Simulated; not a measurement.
# An O vacancy in perovskite SrZrO3, 39 atoms, charge +2

Aim: the barrier for an atom's jump, from a relaxed start and a climbing-image band; single points by other levels frame it (PBEsol and HSE06).

All numbers are computed with an electronic-structure code (PAW, plane waves).

### 1 The starting cell

39 atoms (8 Sr, 8 Zr, 23 O); a = 8.260 Å, b = 8.260 Å, c = 8.260 Å, α = 90.00°, β = 90.00°, γ = 90.00°. All atoms were shaken off their sites by about 0.02 Å along each axis. Defect site 1: (0.250, 0.250, 0.500).

Plan of the steps: (2) PBEsol relaxation at the single k point (¼, ¼, ¼), on 1 × NVIDIA GB200 with 8 threads of Arm Neoverse-V2; (3) HSE06 single point at the single k point (¼, ¼, ¼), on 1 × NVIDIA GB200 with 8 threads of Arm Neoverse-V2; (4) PBEsol band at the single k point (¼, ¼, ¼), on 1 × NVIDIA GB200 with 8 threads of Arm Neoverse-V2; (5) HSE06 single point at the single k point (¼, ¼, ¼), on 1 × NVIDIA GB200 with 8 threads of Arm Neoverse-V2.

### 2 Relaxation of the positions (PBEsol)

File in.yaml:

```yaml
crystal:
  lattice:
    - [8.260000, 0.000000, 0.000000]
    - [0.000000, 8.260000, 0.000000]
    - [0.000000, 0.000000, 8.260000]
  atoms:
    - { symbol: Sr, position: [0.999671, 0.994931, 0.003614] }
    - { symbol: Sr, position: [0.998098, 0.002165, 0.500295] }
    - { symbol: Sr, position: [0.995455, 0.498795, 0.002148] }
    - { symbol: Sr, position: [0.997657, 0.494325, 0.497110] }
    - { symbol: Sr, position: [0.500352, 0.997517, 0.997674] }
    - { symbol: Sr, position: [0.500610, 0.999643, 0.498455] }
    - { symbol: Sr, position: [0.494678, 0.500947, 0.001660] }
    - { symbol: Sr, position: [0.499400, 0.502109, 0.498985] }
    - { symbol: Zr, position: [0.251406, 0.247963, 0.249177] }
    - { symbol: Zr, position: [0.248145, 0.253298, 0.748340] }
    - { symbol: Zr, position: [0.246595, 0.752424, 0.252022] }
    - { symbol: Zr, position: [0.254019, 0.750489, 0.749196] }
    - { symbol: Zr, position: [0.751230, 0.250686, 0.252792] }
    - { symbol: Zr, position: [0.753546, 0.249661, 0.750197] }
    - { symbol: Zr, position: [0.748959, 0.747707, 0.246815] }
    - { symbol: Zr, position: [0.749656, 0.751242, 0.751081] }
    - { symbol: O, position: [0.252311, 0.249855, 0.000780] }
    - { symbol: O, position: [0.249699, 0.756324, 0.000993] }
    - { symbol: O, position: [0.248194, 0.749800, 0.502373] }
    - { symbol: O, position: [0.752563, 0.243416, 0.997498] }
    - { symbol: O, position: [0.747617, 0.246352, 0.503804] }
    - { symbol: O, position: [0.750625, 0.751586, 0.999148] }
    - { symbol: O, position: [0.749831, 0.751594, 0.502673] }
    - { symbol: O, position: [0.000117, 0.255415, 0.253362] }
    - { symbol: O, position: [0.999390, 0.250097, 0.746961] }
    - { symbol: O, position: [0.001695, 0.749354, 0.254331] }
    - { symbol: O, position: [0.002331, 0.750586, 0.750265] }
    - { symbol: O, position: [0.499773, 0.247861, 0.251179] }
    - { symbol: O, position: [0.502971, 0.252089, 0.749300] }
    - { symbol: O, position: [0.497542, 0.748557, 0.247205] }
    - { symbol: O, position: [0.496573, 0.748830, 0.748291] }
    - { symbol: O, position: [0.249990, 0.998775, 0.254898] }
    - { symbol: O, position: [0.252302, 0.001047, 0.750752] }
    - { symbol: O, position: [0.249170, 0.501730, 0.245012] }
    - { symbol: O, position: [0.249885, 0.499259, 0.751860] }
    - { symbol: O, position: [0.748734, 0.995708, 0.249109] }
    - { symbol: O, position: [0.750357, 0.000794, 0.750098] }
    - { symbol: O, position: [0.751773, 0.502282, 0.247709] }
    - { symbol: O, position: [0.750569, 0.497497, 0.748696] }
  symmetry: { detect: false }
kpoints:
  mp_grid: { grid: [1, 1, 1], shift: [0.25, 0.25, 0.25] }
hamiltonian:
  xc: pbesol
total_charge: 2
scf:
  occupations: { method: fermi_dirac, width: 0.01 }
relax:
  f_tol: 0.03
  max_steps: 80
  escape_saddle: false
  adjacent_minimum: "off"
output:
  forces: true
  eigenvalues: true
  populations: true
  charged_corrections: { epsilon: 30 }
```

The run is started by

```console
$ dft run in.yaml --threads 8 --pin off --max-ram 118750MiB --runs-dir r --events-out ev --progress --plain --backend cuda --devices 0, --max-vram 170GiB
```

Only the run's report was kept, not its log:

| item | value |
| --- | --- |
| plane waves | 11067 |
| k points | 1 |
| bands | 195 |
| electrons | 312 |
| SCF iterations of the last step | 8 |
| free energy (eV) | -73958.4964 |
| E at zero smearing (eV) | -73958.4964 |
| Fermi energy (eV) | 10.152 |
| largest force (eV/Å) | 0.030 on atom 28 |
| monopole term (eV) | 0.330 |

It took 6 s on 1 × NVIDIA GB200 with 8 threads of Arm Neoverse-V2, shared host; peak host memory 1.7 GiB.

Step by step:

```csv
accepted step,energy change (eV),largest force component (eV/Å),SCF cycles
1,0.000,3.964,7
2,-2.062,0.675,7
3,-2.571,0.549,7
4,-2.700,0.578,6
5,-2.885,0.187,7
6,-3.077,0.435,7
7,-3.345,0.516,7
8,-3.652,0.127,7
9,-3.697,0.037,8
10,-3.703,0.012,8
11,-3.703,0.033,8
12,-3.704,0.026,8
```

Largest shifts, less the median shift:

```
atom  shift (Å)      dx      dy      dz
 O17      0.565   0.131  -0.550   0.005
 O19      0.514   0.208  -0.468  -0.036
 O33      0.493   0.121   0.000  -0.478
 O20      0.447  -0.064   0.440   0.047
 O32      0.434   0.051   0.036   0.429
 O37      0.432  -0.208  -0.008   0.378
 O23      0.423  -0.310   0.286  -0.021
 O21      0.395   0.075  -0.388  -0.005
```

Neighbours of the vacant site, before and after:

| atom | before (Å) | after (Å) | own shift (Å) |
| --- | --- | --- | --- |
| Zr9 | 2.072 | 2.217 | 0.148 |
| Zr10 | 2.052 | 2.234 | 0.205 |
| O32 | 2.899 | 2.578 | 0.433 |
| O33 | 2.919 | 2.590 | 0.498 |
| O28 | 2.912 | 2.632 | 0.393 |
| O29 | 2.934 | 2.656 | 0.374 |
| O24 | 2.900 | 2.664 | 0.266 |
| Sr6 | 2.926 | 2.879 | 0.125 |

At the single k point (¼, ¼, ¼) the filled levels end at 8.525 eV and the empty ones begin at 11.779 eV, a spacing of 3.25 eV.

### 3 HSE06 single point

File in.yaml:

```yaml
crystal:
  lattice:
    - [8.260000, 0.000000, 0.000000]
    - [0.000000, 8.260000, 0.000000]
    - [0.000000, 0.000000, 8.260000]
  atoms:
    - { symbol: Sr, position: [0.979140, 0.982830, 0.986393] }
    - { symbol: Sr, position: [0.997534, 0.000958, 0.497900] }
    - { symbol: Sr, position: [0.996344, 0.511638, 0.999776] }
    - { symbol: Sr, position: [0.992105, 0.519500, 0.497246] }
    - { symbol: Sr, position: [0.503602, 0.972248, 0.999174] }
    - { symbol: Sr, position: [0.506151, 0.013639, 0.499843] }
    - { symbol: Sr, position: [0.512034, 0.514836, 0.007625] }
    - { symbol: Sr, position: [0.522073, 0.511536, 0.503258] }
    - { symbol: Zr, position: [0.254089, 0.245285, 0.231708] }
    - { symbol: Zr, position: [0.251323, 0.242336, 0.770349] }
    - { symbol: Zr, position: [0.249741, 0.750616, 0.251584] }
    - { symbol: Zr, position: [0.248331, 0.748772, 0.744253] }
    - { symbol: Zr, position: [0.752028, 0.253712, 0.256690] }
    - { symbol: Zr, position: [0.748862, 0.251481, 0.748482] }
    - { symbol: Zr, position: [0.750019, 0.756171, 0.251473] }
    - { symbol: Zr, position: [0.747103, 0.752850, 0.747123] }
    - { symbol: O, position: [0.268992, 0.185397, 0.000991] }
    - { symbol: O, position: [0.217325, 0.788749, 0.997161] }
    - { symbol: O, position: [0.274200, 0.695218, 0.497631] }
    - { symbol: O, position: [0.745561, 0.298794, 0.002798] }
    - { symbol: O, position: [0.757446, 0.201471, 0.502726] }
    - { symbol: O, position: [0.780024, 0.718345, 0.999407] }
    - { symbol: O, position: [0.713092, 0.788386, 0.499682] }
    - { symbol: O, position: [0.010922, 0.258218, 0.283619] }
    - { symbol: O, position: [0.003364, 0.222441, 0.745762] }
    - { symbol: O, position: [0.999406, 0.755818, 0.283810] }
    - { symbol: O, position: [0.997039, 0.775180, 0.718763] }
    - { symbol: O, position: [0.493824, 0.264590, 0.295327] }
    - { symbol: O, position: [0.491086, 0.273913, 0.711425] }
    - { symbol: O, position: [0.499272, 0.748966, 0.210534] }
    - { symbol: O, position: [0.497025, 0.728730, 0.786649] }
    - { symbol: O, position: [0.256906, 0.005215, 0.306441] }
    - { symbol: O, position: [0.267748, 0.003156, 0.692480] }
    - { symbol: O, position: [0.246361, 0.495806, 0.202305] }
    - { symbol: O, position: [0.218902, 0.491514, 0.777118] }
    - { symbol: O, position: [0.748695, 0.005471, 0.204055] }
    - { symbol: O, position: [0.726015, 0.001890, 0.795454] }
    - { symbol: O, position: [0.752247, 0.504902, 0.292604] }
    - { symbol: O, position: [0.767557, 0.502134, 0.706242] }
  symmetry: { detect: false }
kpoints:
  mp_grid: { grid: [1, 1, 1], shift: [0.25, 0.25, 0.25] }
hamiltonian:
  xc: hse06
total_charge: 2
scf:
  occupations: { method: fermi_dirac, width: 0.01 }
output:
  forces: true
  eigenvalues: true
  populations: true
  charged_corrections: { epsilon: 30 }
  eigenstates: { kpoints: [[0.25, 0.25, 0.25]], e_range: [-6.0, 6.0], localisation: true }
```

The run is started by

```console
$ dft run in.yaml --threads 8 --pin off --max-ram 118750MiB --runs-dir r --events-out ev --progress --plain --backend cuda --devices 0, --max-vram 170GiB
```

From the report of the run (the log itself wasn't saved):

```csv
item,value
plane waves,11067
k points,1
bands,195
electrons,312
SCF iterations,19
outer exchange loops,2
free energy (eV),-75003.1494
E at zero smearing (eV),-75003.1494
Fermi energy (eV),9.965
largest force (eV/Å),0.182 on atom 28
monopole term (eV),0.330
```

Wall time 6.3 s (1 × NVIDIA GB200 with 8 threads of Arm Neoverse-V2, shared host); peak host memory 2.4 GiB.

At the single k point (¼, ¼, ¼) the filled levels end at 7.628 eV and the empty ones begin at 12.302 eV, a spacing of 4.67 eV.

The states next to the gap (eigenstates.tsv), from the top filled level:

```
level (eV)  spin  filling  atoms sharing it  main element  its share  largest atom
     -0.40  both     2.00              14.7             O       0.94    O19 (0.13)
     -0.29  both     2.00              12.8             O       0.94    O18 (0.16)
     -0.27  both     2.00              10.3             O       0.94    O21 (0.25)
     -0.15  both     2.00              20.0             O       0.95             –
     -0.10  both     2.00              18.3             O       0.96             –
     -0.05  both     2.00              12.1             O       0.95    O20 (0.15)
      0.00  both     2.00              18.8             O       0.96             –
      4.67  both     0.00               9.6            Zr       0.42   Zr10 (0.21)
```

On these atoms HSE06 leaves forces up to 0.18 eV/Å (on O28), as they were relaxed at another level of theory (and may have been on other k points).

### 4 The band

in.yaml, as its differences from that of step 3:

```diff
@@ -49,3 +49,3 @@
 hamiltonian:
-  xc: hse06
+  xc: pbesol
 total_charge: 2
@@ -53,7 +53,46 @@
   occupations: { method: fermi_dirac, width: 0.01 }
-output:
-  forces: true
-  eigenvalues: true
-  populations: true
-  charged_corrections: { epsilon: 30 }
-  eigenstates: { kpoints: [[0.25, 0.25, 0.25]], e_range: [-6.0, 6.0], localisation: true }
+neb:
+  images: 5
+  f_tol: 0.06
+  max_iterations: 90
+  relax_end_points: true
+  final_atoms:
+    - { symbol: Sr, position: [0.979140, 0.982830, 0.986393] }
+    - { symbol: Sr, position: [0.997534, 0.000958, 0.497900] }
+    - { symbol: Sr, position: [0.996344, 0.511638, 0.999776] }
+    - { symbol: Sr, position: [0.992105, 0.519500, 0.497246] }
+    - { symbol: Sr, position: [0.503602, 0.972248, 0.999174] }
+    - { symbol: Sr, position: [0.506151, 0.013639, 0.499843] }
+    - { symbol: Sr, position: [0.512034, 0.514836, 0.007625] }
+    - { symbol: Sr, position: [0.522073, 0.511536, 0.503258] }
+    - { symbol: Zr, position: [0.254089, 0.245285, 0.231708] }
+    - { symbol: Zr, position: [0.251323, 0.242336, 0.770349] }
+    - { symbol: Zr, position: [0.249741, 0.750616, 0.251584] }
+    - { symbol: Zr, position: [0.248331, 0.748772, 0.744253] }
+    - { symbol: Zr, position: [0.752028, 0.253712, 0.256690] }
+    - { symbol: Zr, position: [0.748862, 0.251481, 0.748482] }
+    - { symbol: Zr, position: [0.750019, 0.756171, 0.251473] }
+    - { symbol: Zr, position: [0.747103, 0.752850, 0.747123] }
+    - { symbol: O, position: [0.268992, 0.185397, 0.000991] }
+    - { symbol: O, position: [0.217325, 0.788749, 0.997161] }
+    - { symbol: O, position: [0.274200, 0.695218, 0.497631] }
+    - { symbol: O, position: [0.745561, 0.298794, 0.002798] }
+    - { symbol: O, position: [0.757446, 0.201471, 0.502726] }
+    - { symbol: O, position: [0.780024, 0.718345, 0.999407] }
+    - { symbol: O, position: [0.713092, 0.788386, 0.499682] }
+    - { symbol: O, position: [0.010922, 0.258218, 0.283619] }
+    - { symbol: O, position: [0.003364, 0.222441, 0.745762] }
+    - { symbol: O, position: [0.999406, 0.755818, 0.283810] }
+    - { symbol: O, position: [0.997039, 0.775180, 0.718763] }
+    - { symbol: O, position: [0.493824, 0.264590, 0.295327] }
+    - { symbol: O, position: [0.491086, 0.273913, 0.711425] }
+    - { symbol: O, position: [0.499272, 0.748966, 0.210534] }
+    - { symbol: O, position: [0.497025, 0.728730, 0.786649] }
+    - { symbol: O, position: [0.250000, 0.250000, 0.500000] }
+    - { symbol: O, position: [0.267748, 0.003156, 0.692480] }
+    - { symbol: O, position: [0.246361, 0.495806, 0.202305] }
+    - { symbol: O, position: [0.218902, 0.491514, 0.777118] }
+    - { symbol: O, position: [0.748695, 0.005471, 0.204055] }
+    - { symbol: O, position: [0.726015, 0.001890, 0.795454] }
+    - { symbol: O, position: [0.752247, 0.504902, 0.292604] }
+    - { symbol: O, position: [0.767557, 0.502134, 0.706242] }
```

The run is started by

```console
$ dft run in.yaml --threads 8 --pin off --max-ram 118750MiB --runs-dir r --events-out ev --progress --plain --backend cuda --devices 0, --max-vram 170GiB
```

Only the run's report was kept, not its log:

```csv
item,value
plane waves,11067
k points,1
bands,195
electrons,312
SCF iterations of the last step,6
free energy (eV),-73958.0522
E at zero smearing (eV),-73958.0522
Fermi energy (eV),10.434
largest force (eV/Å),0.005 on atom 16
```

Run time: 34 s. Hardware: 1 × NVIDIA GB200 with 8 threads of Arm Neoverse-V2, shared host; peak host memory 2 GiB.

Images of the final band:

| image | path (Å) | energy (eV) | O32: x | y | z (Å) |
| --- | --- | --- | --- | --- | --- |
| 0 | 0.00 | 0.000 | 2.122 | 0.043 | 2.531 |
| 1 | 0.84 | 0.035 | 1.954 | 0.075 | 2.596 |
| 2 | 1.67 | 0.179 | 1.942 | 0.248 | 2.809 |
| 3 | 2.51 | 0.445 | 1.949 | 0.764 | 3.317 |
| 4 | 3.63 | 0.039 | 1.976 | 1.520 | 3.941 |
| 5 | 4.75 | 0.028 | 1.957 | 2.138 | 4.051 |
| 6 | 5.88 | 0.000 | 1.808 | 2.285 | 4.051 |

At the highest image the nearest atoms to O32 are Zr9 at 1.94 Å, Sr2 at 2.41 Å, Sr6 at 2.43 Å, O28 at 2.90 Å, O24 at 2.93 Å.

The barrier read from these images is 0.44 eV, at the single k point (¼, ¼, ¼) in a cell of 39 atoms; the order of the top was left open.

### 5 HSE06 on the same atoms

File in.yaml:

```yaml
crystal:
  lattice:
    - [8.260000, 0.000000, 0.000000]
    - [0.000000, 8.260000, 0.000000]
    - [0.000000, 0.000000, 8.260000]
  atoms:
    - { symbol: Sr, position: [0.982279, 0.985011, 0.974201] }
    - { symbol: Sr, position: [0.978398, 0.993975, 0.498606] }
    - { symbol: Sr, position: [0.988676, 0.503899, 0.992809] }
    - { symbol: Sr, position: [0.989588, 0.513942, 0.503947] }
    - { symbol: Sr, position: [0.497411, 0.996152, 0.993551] }
    - { symbol: Sr, position: [0.497513, 0.000955, 0.501268] }
    - { symbol: Sr, position: [0.528917, 0.501224, 0.012073] }
    - { symbol: Sr, position: [0.518083, 0.516671, 0.516064] }
    - { symbol: Zr, position: [0.249825, 0.258508, 0.236086] }
    - { symbol: Zr, position: [0.243330, 0.236446, 0.763540] }
    - { symbol: Zr, position: [0.256266, 0.735982, 0.259383] }
    - { symbol: Zr, position: [0.250986, 0.744769, 0.754968] }
    - { symbol: Zr, position: [0.753614, 0.254435, 0.244719] }
    - { symbol: Zr, position: [0.746378, 0.249467, 0.741499] }
    - { symbol: Zr, position: [0.749352, 0.759591, 0.251577] }
    - { symbol: Zr, position: [0.745608, 0.750297, 0.751493] }
    - { symbol: O, position: [0.222858, 0.199439, 0.000440] }
    - { symbol: O, position: [0.219126, 0.770879, 0.011312] }
    - { symbol: O, position: [0.287504, 0.733526, 0.506677] }
    - { symbol: O, position: [0.762088, 0.293289, 0.990199] }
    - { symbol: O, position: [0.738229, 0.216218, 0.491565] }
    - { symbol: O, position: [0.776367, 0.718894, 0.002820] }
    - { symbol: O, position: [0.718903, 0.780148, 0.502357] }
    - { symbol: O, position: [0.004154, 0.316730, 0.254223] }
    - { symbol: O, position: [0.000169, 0.206827, 0.720384] }
    - { symbol: O, position: [0.006092, 0.738519, 0.291187] }
    - { symbol: O, position: [0.998286, 0.780141, 0.729273] }
    - { symbol: O, position: [0.500464, 0.225215, 0.213621] }
    - { symbol: O, position: [0.490186, 0.280137, 0.730217] }
    - { symbol: O, position: [0.496601, 0.808403, 0.229617] }
    - { symbol: O, position: [0.499983, 0.704587, 0.786020] }
    - { symbol: O, position: [0.235913, 0.092508, 0.401508] }
    - { symbol: O, position: [0.294378, 0.992962, 0.744441] }
    - { symbol: O, position: [0.302668, 0.500963, 0.256140] }
    - { symbol: O, position: [0.204999, 0.487389, 0.754860] }
    - { symbol: O, position: [0.797037, 0.007210, 0.215699] }
    - { symbol: O, position: [0.719455, 0.999807, 0.786120] }
    - { symbol: O, position: [0.711382, 0.510092, 0.275534] }
    - { symbol: O, position: [0.776967, 0.499898, 0.712645] }
  symmetry: { detect: false }
kpoints:
  mp_grid: { grid: [1, 1, 1], shift: [0.25, 0.25, 0.25] }
hamiltonian:
  xc: hse06
total_charge: 2
scf:
  occupations: { method: fermi_dirac, width: 0.01 }
output:
  forces: true
  eigenvalues: true
  populations: true
  charged_corrections: { epsilon: 30 }
  eigenstates: { kpoints: [[0.25, 0.25, 0.25]], e_range: [-6.0, 6.0], localisation: true }
```

The run is started by

```console
$ dft run in.yaml --threads 8 --pin off --max-ram 118750MiB --runs-dir r --events-out ev --progress --plain --backend cuda --devices 0, --max-vram 170GiB
```

The log of this run was not kept. Its report gave:

```
                   item             value
            plane waves             11067
               k points                 1
                  bands               195
              electrons               312
         SCF iterations                19
   outer exchange loops                 3
       free energy (eV)       -75002.6771
E at zero smearing (eV)       -75002.6771
      Fermi energy (eV)            10.286
   largest force (eV/Å)  0.295 on atom 32
     monopole term (eV)             0.330
```

Run time: 6.3 s. Hardware: 1 × NVIDIA GB200 with 8 threads of Arm Neoverse-V2, shared host; peak host memory 2.4 GiB.

Spacing of the frontier levels at the single k point (¼, ¼, ¼): 5.41 eV (7.579 to 12.994 eV).

Frontier states and how far they spread:

```
level (eV)  spin  filling  atoms sharing it  main element  its share  largest atom
     -0.33  both     2.00              11.0             O       0.94    O33 (0.21)
     -0.22  both     2.00              13.9             O       0.95    O28 (0.16)
     -0.15  both     2.00              16.7             O       0.95    O28 (0.12)
     -0.11  both     2.00              14.0             O       0.95    O20 (0.11)
     -0.04  both     2.00              15.7             O       0.96    O26 (0.12)
      0.00  both     2.00              15.4             O       0.96    O35 (0.13)
      5.41  both     0.00              13.1             O       0.46   Zr10 (0.14)
      5.76  both     0.00              16.9            Zr       0.59   Zr10 (0.13)
```

### 6 What came out

```
                   level         time  top filled to lowest empty (eV)
      PBEsol, relaxation    6 s (GPU)                             3.25
                   HSE06  6.3 s (GPU)                             4.67
HSE06, at the band's top  6.3 s (GPU)                             5.41
```

```
                   quantity                              value
                 relaxation  12 recorded steps, 3.70 eV gained
              largest shift                       0.57 Å (O17)
barrier forwards, backwards                      0.44, 0.44 eV
                       jump                        O by 2.73 Å
            band iterations                                 38
    top less start by HSE06                            0.47 eV
```

**In words.** The relaxation lowers the energy by 3.70 eV; the largest shift is 0.57 Å (O17). The PBEsol barrier is 0.44 eV forwards and 0.44 eV back, about 17 times kT at 300 K, without charge corrections. The cell's size and k points aren't converged for it. The program's check left the order of the top open. On the same two geometries HSE06 gives 0.47 eV. At the same k points, PBEsol gives a spacing 1.42 eV smaller than the 4.67 eV of HSE06. In a defect cell this spacing can involve defect levels, so it need not be the gap.
